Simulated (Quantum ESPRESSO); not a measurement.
# CuPd2F (P6/mmm) in Quantum ESPRESSO: reference runs

How does CuPd2F come out in PBE? The cell is run as given.

Everything below comes from runs of Quantum ESPRESSO 7.5. Logs are shortened: lines on timing, memory, paths and dates and some standing lists are left out, and cuts for length are marked.

### 1 Starting point

The structure is hexagonal, space group P6/mmm (No. 191). The conventional cell has a = 3.313 Å, b = 3.313 Å, c = 3.734 Å, α = 90.00°, β = 90.00°, γ = 120.00°. Cu (site symmetry 6/mmm) is surrounded by 2 F at 1.87 Å. Pd (site symmetry -6m2) is surrounded by 3 Pd at 1.91 Å and 3 F at 1.91 Å. F (site symmetry 6/mmm) has 2 Cu at 1.87 Å and 6 Pd at 1.91 Å as nearest neighbours.

The cell was built by a generator and needn't be a form met in nature.

### 2 Single point, PBE

The input, pw.in:

```
&CONTROL
  calculation = 'scf'
  prefix = 'pwscf'
  outdir = './tmp'
  pseudo_dir = './pseudo'
  tprnfor = .true.
  tstress = .true.
  disk_io = 'low'
/
&SYSTEM
  ibrav = 0
  nat = 4
  ntyp = 3
  ecutwfc = 60
  ecutrho = 440
  nbnd = 37
  occupations = 'smearing'
  smearing = 'fd'
  degauss = 0.00367493
/
&ELECTRONS
  conv_thr = 8d-10
  electron_maxstep = 120
  mixing_beta = 0.5
/
ATOMIC_SPECIES
Cu    63.5460 Cu.paw.z_11.ld1.psl.v1.0.0-low.upf
Pd   106.4200 Pd_ONCV_PBE-1.0.oncvpsp.upf
F     18.9984 f_pbe_v1.4.uspp.F.UPF
CELL_PARAMETERS angstrom
   3.3131087800    0.0000000000    0.0000000000
  -1.6565543900    2.8692363700    0.0000000000
   0.0000000000    0.0000000000    3.7338728400
ATOMIC_POSITIONS crystal
Cu     0.0000000000    0.0000000000    0.5000000000
Pd     0.3333333300    0.6666666700    0.0000000000
Pd     0.6666666700    0.3333333300    0.0000000000
F      0.0000000000    0.0000000000    0.0000000000
K_POINTS automatic
9 9 7 0 0 0
```

The input, pp_density.in:

```
&INPUTPP
  prefix = 'pwscf'
  outdir = './tmp'
  filplot = 'density.dat'
  plot_num = 0
/
&PLOT
  nfile = 1
  filepp(1) = 'density.dat'
  iflag = 3
  output_format = 6
  fileout = 'density.cube'
/
```

The input, pp_potential.in:

```
&INPUTPP
  prefix = 'pwscf'
  outdir = './tmp'
  filplot = 'potential.dat'
  plot_num = 11
/
&PLOT
  nfile = 1
  filepp(1) = 'potential.dat'
  iflag = 3
  output_format = 6
  fileout = 'potential.cube'
/
```

Potentials or basis: SSSP 1.3 efficiency PBE.

Launch:

```
> OMP_NUM_THREADS=1 pw.x -in pw.in > pw.out
> OMP_NUM_THREADS=1 pp.x -in pp_density.in > pp_density.out
> OMP_NUM_THREADS=1 pp.x -in pp_potential.in > pp_potential.out
```

pw.out:

```text
This program is part of the open-source Quantum ESPRESSO suite
     for quantum simulation of materials; please cite
         "P. Giannozzi et al., J. Phys.:Condens. Matter 21 395502 (2009);
         "P. Giannozzi et al., J. Phys.:Condens. Matter 29 465901 (2017);
         "P. Giannozzi et al., J. Chem. Phys. 152 154105 (2020);
     in publications or presentations arising from this work. More details at

     file Cu.paw.z_11.ld1.psl.v1.0.0-low.upf: wavefunction(s)  4S 3D renormalized
     Message from routine setup:
     using ibrav=0 with symmetry is DISCOURAGED, use correct ibrav instead

     G-vector sticks info
     --------------------
     sticks:   dense  smooth     PW     G-vecs:    dense   smooth      PW
     Sum        1189     649    199                37355    15083    2521

     Using Slab Decomposition

     bravais-lattice index     =            0
     lattice parameter (alat)  =       6.2609  a.u.
     unit-cell volume          =     239.5290 (a.u.)^3
     number of atoms/cell      =            4
     number of atomic types    =            3
     number of electrons       =        54.00
     number of Kohn-Sham states=           37
     kinetic-energy cutoff     =      60.0000  Ry
     charge density cutoff     =     440.0000  Ry
     scf convergence threshold =      8.0E-10
     mixing beta               =       0.5000
     number of iterations used =            8  plain     mixing
     Exchange-correlation=  SLA  PW   PBX  PBC
                           (   1   4   3   4   0   0   0)

     celldm(1)=   6.260868  celldm(2)=   0.000000  celldm(3)=   0.000000
     celldm(4)=   0.000000  celldm(5)=   0.000000  celldm(6)=   0.000000

     crystal axes: (cart. coord. in units of alat)
               a(1) = (   1.000000   0.000000   0.000000 )
               a(2) = (  -0.500000   0.866025   0.000000 )
               a(3) = (   0.000000   0.000000   1.127000 )

     reciprocal axes: (cart. coord. in units 2 pi/alat)
               b(1) = (  1.000000  0.577350 -0.000000 )
               b(2) = (  0.000000  1.154701  0.000000 )
               b(3) = (  0.000000 -0.000000  0.887312 )

     PseudoPot. # 1 for Cu read from file:
     Cu.paw.z_11.ld1.psl.v1.0.0-low.upf
     Pseudo is Projector augmented-wave + core cor, Zval = 11.0
     Generated using &quot;atomic&quot; code by A. Dal Corso  v.6.3MaX
     Shape of augmentation charge: PSQ
     Using radial grid of 1199 points,  6 beta functions with:
                l(1) =   0
                l(2) =   0
                l(3) =   1
                l(4) =   1
                l(5) =   2
                l(6) =   2
     Q(r) pseudized with 0 coefficients

     PseudoPot. # 2 for Pd read from file:
     Pd_ONCV_PBE-1.0.oncvpsp.upf
     Pseudo is Norm-conserving, Zval = 18.0
     Generated using ONCVPSP code by D. R. Hamann
     Using radial grid of 1410 points,  6 beta functions with:
                l(1) =   0
                l(2) =   0
                l(3) =   1
                l(4) =   1
                l(5) =   2
                l(6) =   2

     PseudoPot. # 3 for F  read from file:
     f_pbe_v1.4.uspp.F.UPF
     Pseudo is Ultrasoft, Zval =  7.0
     Generated by new atomic code, or converted to UPF format
     Using radial grid of  799 points,  4 beta functions with:
                l(1) =   0
                l(2) =   0
                l(3) =   1
                l(4) =   1
     Q(r) pseudized with  8 coefficients,  rinner =    0.950   0.950   0.950

     atomic species   valence    mass     pseudopotential
     Cu               11.00    63.54600     Cu( 1.00)
     Pd               18.00   106.42000     Pd( 1.00)
     F                 7.00    18.99840     F ( 1.00)

     24 Sym. Ops., with inversion, found

   Cartesian axes

     site n.     atom                  positions (alat units)
         1        Cu     tau(   1) = (   0.0000000   0.0000000   0.5634999  )
         2        Pd     tau(   2) = (  -0.0000000   0.5773503   0.0000000  )
         3        Pd     tau(   3) = (   0.5000000   0.2886751   0.0000000  )
         4        F      tau(   4) = (   0.0000000   0.0000000   0.0000000  )

     number of k points=    48  Fermi-Dirac smearing, width (Ry)=  0.0037
                       cart. coord. in units 2pi/alat
        k(    1) = (   0.0000000   0.0000000   0.0000000), wk =   0.0035273
        k(    2) = (   0.0000000   0.0000000   0.1267588), wk =   0.0070547
        k(    3) = (   0.0000000   0.0000000   0.2535176), wk =   0.0070547
        k(    4) = (   0.0000000   0.0000000   0.3802764), wk =   0.0070547
        k(    5) = (   0.0000000   0.1283001   0.0000000), wk =   0.0211640
        k(    6) = (   0.0000000   0.1283001   0.1267588), wk =   0.0423280
[... 40 lines left out ...]
        k(   47) = (   0.3333333   0.5773503   0.2535176), wk =   0.0141093
        k(   48) = (   0.3333333   0.5773503   0.3802764), wk =   0.0141093

     Dense  grid:    37355 G-vectors     FFT dimensions: (  45,  45,  48)

     Smooth grid:    15083 G-vectors     FFT dimensions: (  32,  32,  36)

     Initial potential from superposition of free atoms

     starting charge      53.9991, renormalised to      54.0000
     Starting wfcs are   33 randomized atomic wfcs +    4 random wfcs

     Self-consistent Calculation

     iteration #  1     ecut=    60.00 Ry     beta= 0.50
     Davidson diagonalization with overlap
     ethr =  1.00E-02,  avg # of iterations =  5.1

     total energy              =    -765.33807929 Ry
     estimated scf accuracy    <       1.51806818 Ry

     iteration #  2     ecut=    60.00 Ry     beta= 0.50
     Davidson diagonalization with overlap
     ethr =  2.81E-03,  avg # of iterations =  2.3

     total energy              =    -765.82323021 Ry
     estimated scf accuracy    <       3.50546697 Ry

     iteration #  3     ecut=    60.00 Ry     beta= 0.50
     Davidson diagonalization with overlap
     ethr =  2.81E-03,  avg # of iterations =  2.0

     total energy              =    -766.13179379 Ry
     estimated scf accuracy    <       0.15334406 Ry

     iteration #  4     ecut=    60.00 Ry     beta= 0.50
     Davidson diagonalization with overlap
     ethr =  2.84E-04,  avg # of iterations =  2.6

     total energy              =    -766.15919984 Ry
     estimated scf accuracy    <       0.03268201 Ry

     iteration #  5     ecut=    60.00 Ry     beta= 0.50
     Davidson diagonalization with overlap
     ethr =  6.05E-05,  avg # of iterations =  2.5

     total energy              =    -766.16389734 Ry
     estimated scf accuracy    <       0.00150936 Ry

     iteration #  6     ecut=    60.00 Ry     beta= 0.50
     Davidson diagonalization with overlap
     ethr =  2.80E-06,  avg # of iterations =  4.8

     total energy              =    -766.16361849 Ry
     estimated scf accuracy    <       0.00121500 Ry

     iteration #  7     ecut=    60.00 Ry     beta= 0.50
     Davidson diagonalization with overlap
     ethr =  2.25E-06,  avg # of iterations =  2.1
[... 4 lines left out ...]
     iteration #  8     ecut=    60.00 Ry     beta= 0.50
     Davidson diagonalization with overlap
     ethr =  6.55E-07,  avg # of iterations =  1.1

     total energy              =    -766.16386515 Ry
     estimated scf accuracy    <       0.00003870 Ry

     iteration #  9     ecut=    60.00 Ry     beta= 0.50
     Davidson diagonalization with overlap
     ethr =  7.17E-08,  avg # of iterations =  1.5

     total energy              =    -766.16386956 Ry
     estimated scf accuracy    <       0.00000032 Ry

     iteration # 10     ecut=    60.00 Ry     beta= 0.50
     Davidson diagonalization with overlap
     ethr =  6.01E-10,  avg # of iterations =  2.9

     total energy              =    -766.16386947 Ry
     estimated scf accuracy    <       0.00000093 Ry

     iteration # 11     ecut=    60.00 Ry     beta= 0.50
     Davidson diagonalization with overlap
     ethr =  6.01E-10,  avg # of iterations =  1.9

     total energy              =    -766.16386955 Ry
     estimated scf accuracy    <       0.00000001 Ry

     iteration # 12     ecut=    60.00 Ry     beta= 0.50
     Davidson diagonalization with overlap
     ethr =  2.51E-11,  avg # of iterations =  2.1

     End of self-consistent calculation

          k = 0.0000 0.0000 0.0000 (  1871 PWs)   bands (ev):

   -61.3183 -59.5413 -29.0414 -29.0414 -26.3926 -25.3927 -25.3927 -25.1892
    -5.0968  11.4862  11.4862  14.0306  16.6162  18.2850  18.2850  20.0883
    20.0883  20.8967  21.5019  21.5019  22.8119  22.8119  23.5540  24.3328
    24.9104  24.9104  26.1683  26.1683  30.4706  35.8322  36.9085  36.9085
    37.0489  37.0489  41.5500  44.0184  44.9285

          k = 0.0000 0.0000 0.1268 (  1877 PWs)   bands (ev):

   -61.3183 -59.5413 -29.0413 -29.0413 -26.3942 -25.3927 -25.3927 -25.1898
    -5.0754  11.4702  11.4702  13.7294  16.9867  18.1982  18.1982  20.0953
    20.0953  20.8613  21.6589  21.6589  22.9230  22.9230  23.7912  24.4358
    24.7159  24.7159  26.1731  26.1731  29.2331  36.9652  36.9652  37.2554
    37.3142  37.3142  40.8553  44.0819  45.2109

          k = 0.0000 0.0000 0.2535 (  1907 PWs)   bands (ev):

   -61.3182 -59.5413 -29.0411 -29.0411 -26.3978 -25.3927 -25.3927 -25.1913
    -5.0270  11.4348  11.4348  13.1774  17.8457  18.0184  18.0184  20.1076
    20.1076  20.7182  22.0999  22.0999  23.1599  23.1599  24.1965  24.1965
    24.2342  24.6793  26.1816  26.1816  27.3248  37.0791  37.0791  38.0759
    38.0759  39.5531  39.8686  44.2408  44.5584

          k = 0.0000 0.0000 0.3803 (  1902 PWs)   bands (ev):

   -61.3181 -59.5412 -29.0410 -29.0410 -26.4007 -25.3927 -25.3927 -25.1924
    -4.9876  11.4068  11.4068  12.8029  17.8866  17.8866  18.7756  20.1152
    20.1152  20.4019  22.7434  22.7434  23.3391  23.3391  23.4952  23.4952
    24.3327  24.8883  26.1867  26.1867  26.2850  37.1577  37.1577  38.6548
    39.0713  39.0713  42.5860  42.7514  42.7514

          k = 0.0000 0.1283 0.0000 (  1887 PWs)   bands (ev):

   -61.2746 -59.5932 -29.0889 -28.9628 -26.3616 -25.4701 -25.3280 -25.2227
    -5.0186  11.2184  11.5040  13.9264  16.8143  18.0578  18.2415  19.9749
    20.0447  21.4564  21.7973  21.8882  22.5816  22.8582  23.5988  24.4328
    24.6345  24.9253  25.6658  26.0901  30.8542  34.2275  35.0354  36.1114
    38.4026  39.2195  42.6016  44.2027  44.9686

          k = 0.0000 0.1283 0.1268 (  1893 PWs)   bands (ev):

   -61.2745 -59.5932 -29.0888 -28.9628 -26.3631 -25.4701 -25.3280 -25.2233
    -4.9972  11.2039  11.4883  13.6383  17.1745  17.9948  18.1703  19.9774
    20.0499  21.3790  21.9106  21.9893  22.7509  22.9774  23.8224  24.4642
    24.5740  24.7436  25.6699  26.0925  29.5895  34.4919  35.3073  37.1058
    38.8398  39.1916  41.6508  43.8007  45.2743
[... 307 lines left out ...]
   -60.4684 -60.4684 -29.6460 -27.1783 -27.1783 -25.8025 -25.8025 -24.6511
    -4.7508  12.6091  13.0243  13.0243  15.7992  17.7613  17.7613  19.3812
    19.3973  19.3973  20.3614  20.3614  23.3241  23.6715  23.6715  23.9512
    23.9512  25.8016  26.2183  28.6768  30.0575  30.0575  37.3100  37.3100
    40.3166  42.3414  42.3414  42.5878  44.3946

          k = 0.3333 0.5774 0.1268 (  1881 PWs)   bands (ev):

   -60.4684 -60.4684 -29.6457 -27.1783 -27.1783 -25.8035 -25.8035 -24.6511
    -4.7301  12.4195  13.0057  13.0057  15.8029  17.7658  17.7658  19.2292
    19.3789  19.3789  20.5964  20.5964  23.4353  23.4353  23.5767  24.1755
    24.1755  25.7959  26.7737  28.6771  29.8542  29.8542  36.4339  36.4339
    38.8379  43.4369  43.4369  43.6213  44.5003

          k = 0.3333 0.5774 0.2535 (  1893 PWs)   bands (ev):

   -60.4683 -60.4683 -29.6452 -27.1782 -27.1782 -25.8057 -25.8057 -24.6511
    -4.6833  12.0198  12.9644  12.9644  15.8107  17.7758  17.7758  18.9374
    19.3719  19.3719  21.1526  21.1526  23.1327  23.1327  24.0634  24.4386
    24.4386  25.7835  28.3173  28.6779  29.2651  29.2651  35.2693  35.2693
    36.3217  43.9488  43.9488  44.8502  46.0054

          k = 0.3333 0.5774 0.3803 (  1893 PWs)   bands (ev):

   -60.4683 -60.4683 -29.6447 -27.1782 -27.1782 -25.8075 -25.8075 -24.6510
    -4.6451  11.7211  12.9318  12.9318  15.8168  17.7838  17.7838  18.7368
    19.3833  19.3833  21.6969  21.6969  22.8901  22.8901  24.4005  24.6055
    24.6055  25.7736  28.6443  28.6443  28.6786  30.4327  33.7242  34.7135
    34.7135  43.8319  43.8319  45.5315  45.8927

     the Fermi energy is    26.2495 ev

!    total energy              =    -766.16386955 Ry
     estimated scf accuracy    <          4.9E-10 Ry
     smearing contrib. (-TS)   =      -0.00174942 Ry
     internal energy E=F+TS    =    -766.16212013 Ry

     The total energy is F=E-TS. E is the sum of the following terms:
     one-electron contribution =    -226.92303906 Ry
     hartree contribution      =     171.90600736 Ry
     xc contribution           =    -106.07454855 Ry
     ewald contribution        =    -515.25701726 Ry
     one-center paw contrib.   =     -89.81352261 Ry

     convergence has been achieved in  12 iterations

     Forces acting on atoms (cartesian axes, Ry/au):

     atom    1 type  1   force =     0.00000000    0.00000000    0.00000000
     atom    2 type  2   force =     0.00000000    0.00000000    0.00000000
     atom    3 type  2   force =    -0.00000000   -0.00000000    0.00000000
     atom    4 type  3   force =     0.00000000    0.00000000    0.00000000

     Total force =     0.000000     Total SCF correction =     0.000000

     Computing stress (Cartesian axis) and pressure

          total   stress  (Ry/bohr**3)                   (kbar)     P=     3606.03
   0.03326334   0.00000000   0.00000000         4893.21        0.00        0.00
   0.00000000   0.03326334   0.00000000            0.00     4893.21        0.00
   0.00000000   0.00000000   0.00701315            0.00        0.00     1031.67

=------------------------------------------------------------------------------=
   JOB DONE.
=------------------------------------------------------------------------------=
```

Wall time 35 s (1 thread of Intel Xeon 6975P-C (Granite Rapids), shared host); peak memory 0.23 GiB.

Results:

* Free energy: -10424.1905 eV
* Pressure: 360.6 GPa
* Band gap on the k mesh: none (metal or under the smearing width)

Stress tensor (GPa, compression positive):
```
489.32   0.00   0.00
  0.00 489.32   0.00
  0.00   0.00 103.17
```

Levels at points of the mesh, in eV from the Fermi level:
```
           k point  band 25  band 26  band 27  band 28  band 29  band 30
(0.00, 0.00, 0.00)    -1.34    -1.34    -0.08    -0.08     4.22     9.58
```

Caveat: the pressure on the cell as given is tens of GPa; the run has no spin polarisation; semilocal functionals often make such compounds metallic where correlation or magnetic order opens a gap, which also shifts bond lengths.
